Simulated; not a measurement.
# CH5BrOSi: rigid scan of one bond angle, by script

A script is to give a rigid scan of one bond angle; the system is CH5BrOSi.

Program: an electronic-structure code through its Python package. Level of theory: PBE/def2-SVP. These are calculated values, not measurements.

## Step 1: The system

Bond lengths: O1–C2 1.372 Å, C2–Si3 1.878 Å, Si3–Br4 2.130 Å, O1–H5 1.016 Å, C2–H6 1.104 Å, C2–H7 1.101 Å, Si3–H8 1.520 Å, Si3–H9 1.530 Å. Angles: O1–C2–Si3 118.5°, O1–C2–H6 105.0°, O1–C2–H7 107.1°, Si3–C2–H6 109.9°, Si3–C2–H7 110.2°, H6–C2–H7 105.2°, C2–O1–H5 110.3°, C2–Si3–Br4 107.8°, C2–Si3–H8 107.8°, C2–Si3–H9 111.0°, Br4–Si3–H8 110.1°, Br4–Si3–H9 112.1°, H8–Si3–H9 107.9°.

The script holds or builds the structure itself.

## Step 2: Script

ch5brosi_bend.py

```python
import warnings

import dft
from ase import Atoms


def main() -> None:
    warnings.simplefilter('ignore', dft.DeckWarning)

    atoms = Atoms(['O', 'C', 'Si', 'Br', 'H', 'H', 'H', 'H', 'H'], positions=[
        (-0.0569, 1.6054, -0.7367),
        (0.6342, 0.5009, -0.308),
        (-0.2773, -0.7886, 0.7092),
        (-1.9267, -1.4841, -0.4453),
        (-0.8203, 1.3279, -1.347),
        (1.4847, 0.9033, 0.2696),
        (1.084, 0.0339, -1.1983),
        (0.686, -1.9317, 0.9833),
        (-0.719, -0.2134, 2.0561),
    ])

    first = (
        dft.Crystal.molecule_from_ase(atoms).calculation()
        .basis(gaussian='def2-SVP')
        .functional('PBE')
        .relax(force_tolerance=0.02, max_steps=80)
    )
    atoms.positions = first.run(threads=1, pin='off').report['positions_ang']

    rows = []
    for angle in [85, 95, 105, 115, 125, 140, 160]:
        bent = atoms.copy()
        bent.set_angle(1, 0, 4, angle, indices=[4])
        calc = dft.Crystal.molecule_from_ase(bent).calculation()
        calc = calc.basis(gaussian='def2-SVP')
        calc = calc.functional('PBE')
        rows.append((angle, calc.run(threads=1, pin='off').report['free_energy_ev']))
    floor = min(e for _, e in rows)
    for angle, e in rows:
        print(f'angle C1-O0-H4 = {angle:3d} deg   {1000 * (e - floor):9.1f} meV')


if __name__ == '__main__':
    main()
```

## Step 3: The input behind the calls

The engine receives this input (first run):

```yaml
crystal:
  periodic: [false, false, false]
  atoms:
    - { symbol: O, position_ang: [-0.0569, 1.6054, -0.7367] }
    - { symbol: C, position_ang: [0.6342, 0.5009, -0.308] }
    - { symbol: Si, position_ang: [-0.2773, -0.7886, 0.7092] }
    - { symbol: Br, position_ang: [-1.9267, -1.4841, -0.4453] }
    - { symbol: H, position_ang: [-0.8203, 1.3279, -1.347] }
    - { symbol: H, position_ang: [1.4847, 0.9033, 0.2696] }
    - { symbol: H, position_ang: [1.084, 0.0339, -1.1983] }
    - { symbol: H, position_ang: [0.686, -1.9317, 0.9833] }
    - { symbol: H, position_ang: [-0.719, -0.2134, 2.0561] }
basis:
  gaussian:
    orbitals: def2-SVP
hamiltonian:
  xc: pbe
relax:
  f_tol: 0.02
  max_steps: 80
```

## Step 4: The run

On the command line:

```
> python ch5brosi_bend.py
```

Output:

```text
angle C1-O0-H4 =  85 deg       422.5 meV
angle C1-O0-H4 =  95 deg       114.4 meV
angle C1-O0-H4 = 105 deg         0.0 meV
angle C1-O0-H4 = 115 deg        47.1 meV
angle C1-O0-H4 = 125 deg       219.2 meV
angle C1-O0-H4 = 140 deg       625.6 meV
angle C1-O0-H4 = 160 deg      1206.5 meV
```

It took 54 s on 1 thread of Arm Neoverse V1, shared host; peak memory 0.22 GiB.

## Step 5: Path of the relaxation of run 0

Relaxation path:

| step | energy from step 1 (eV) | largest force component (eV/Å) |
| --- | --- | --- |
| 1 | 0.0000 | 2.6632 |
| 2 | -0.2909 | 0.8148 |
| 3 | -0.3159 | 0.1127 |
| 4 | -0.3219 | 0.0824 |
| 5 | -0.3235 | 0.1005 |
| 6 | -0.3243 | 0.0240 |
| 7 | -0.3243 | 0.0057 |

Step 1 is the start.

Before: Bond lengths: O1–C2 1.372 Å, C2–Si3 1.878 Å, Si3–Br4 2.130 Å, O1–H5 1.016 Å, C2–H6 1.104 Å, C2–H7 1.101 Å, Si3–H8 1.520 Å, Si3–H9 1.530 Å. Angles: O1–C2–Si3 118.5°, O1–C2–H6 105.0°, O1–C2–H7 107.1°, Si3–C2–H6 109.9°, Si3–C2–H7 110.2°, H6–C2–H7 105.2°, C2–O1–H5 110.3°, C2–Si3–Br4 107.8°, C2–Si3–H8 107.8°, C2–Si3–H9 111.0°, Br4–Si3–H8 110.1°, Br4–Si3–H9 112.1°, H8–Si3–H9 107.9°.

After: Bond lengths: O1–C2 1.418 Å, C2–Si3 1.907 Å, Si3–Br4 2.262 Å, O1–H5 0.979 Å, C2–H6 1.113 Å, C2–H7 1.120 Å, Si3–H8 1.504 Å, Si3–H9 1.500 Å. Angles: O1–C2–Si3 111.3°, O1–C2–H6 107.6°, O1–C2–H7 113.4°, Si3–C2–H6 108.7°, Si3–C2–H7 109.6°, H6–C2–H7 106.1°, C2–O1–H5 106.7°, C2–Si3–Br4 104.6°, C2–Si3–H8 113.8°, C2–Si3–H9 112.0°, Br4–Si3–H8 108.3°, Br4–Si3–H9 106.9°, H8–Si3–H9 110.7°.

Run 0 is this relaxation; the runs after it count from 1.

## Step 6: The runs side by side

The 7 runs, in the order started:

| run | energy from run 3 (eV) | SCF cycles | CPU time (s) |
| --- | --- | --- | --- |
| 1 | 0.4225 | 18 | 3.2 |
| 2 | 0.1144 | 18 | 3.1 |
| 3 | 0.0000 | 18 | 3.1 |
| 4 | 0.0471 | 18 | 3.1 |
| 5 | 0.2192 | 18 | 3.1 |
| 6 | 0.6256 | 18 | 2.9 |
| 7 | 1.2065 | 18 | 2.8 |

## Step 7: What came out

```
                   quantity                    value
              runs compared                        7
angle C1-O0-H4 (as printed)  160 deg      1206.5 meV
```

In words: All 7 runs converged. Run 0: The relaxation took 6 moves; the largest shift is 0.252 Å, of atom 5 (H). The scan is rigid, and the energies are electronic, in a modest basis. The zero is the lowest point of the grid, which needn't be the minimum.
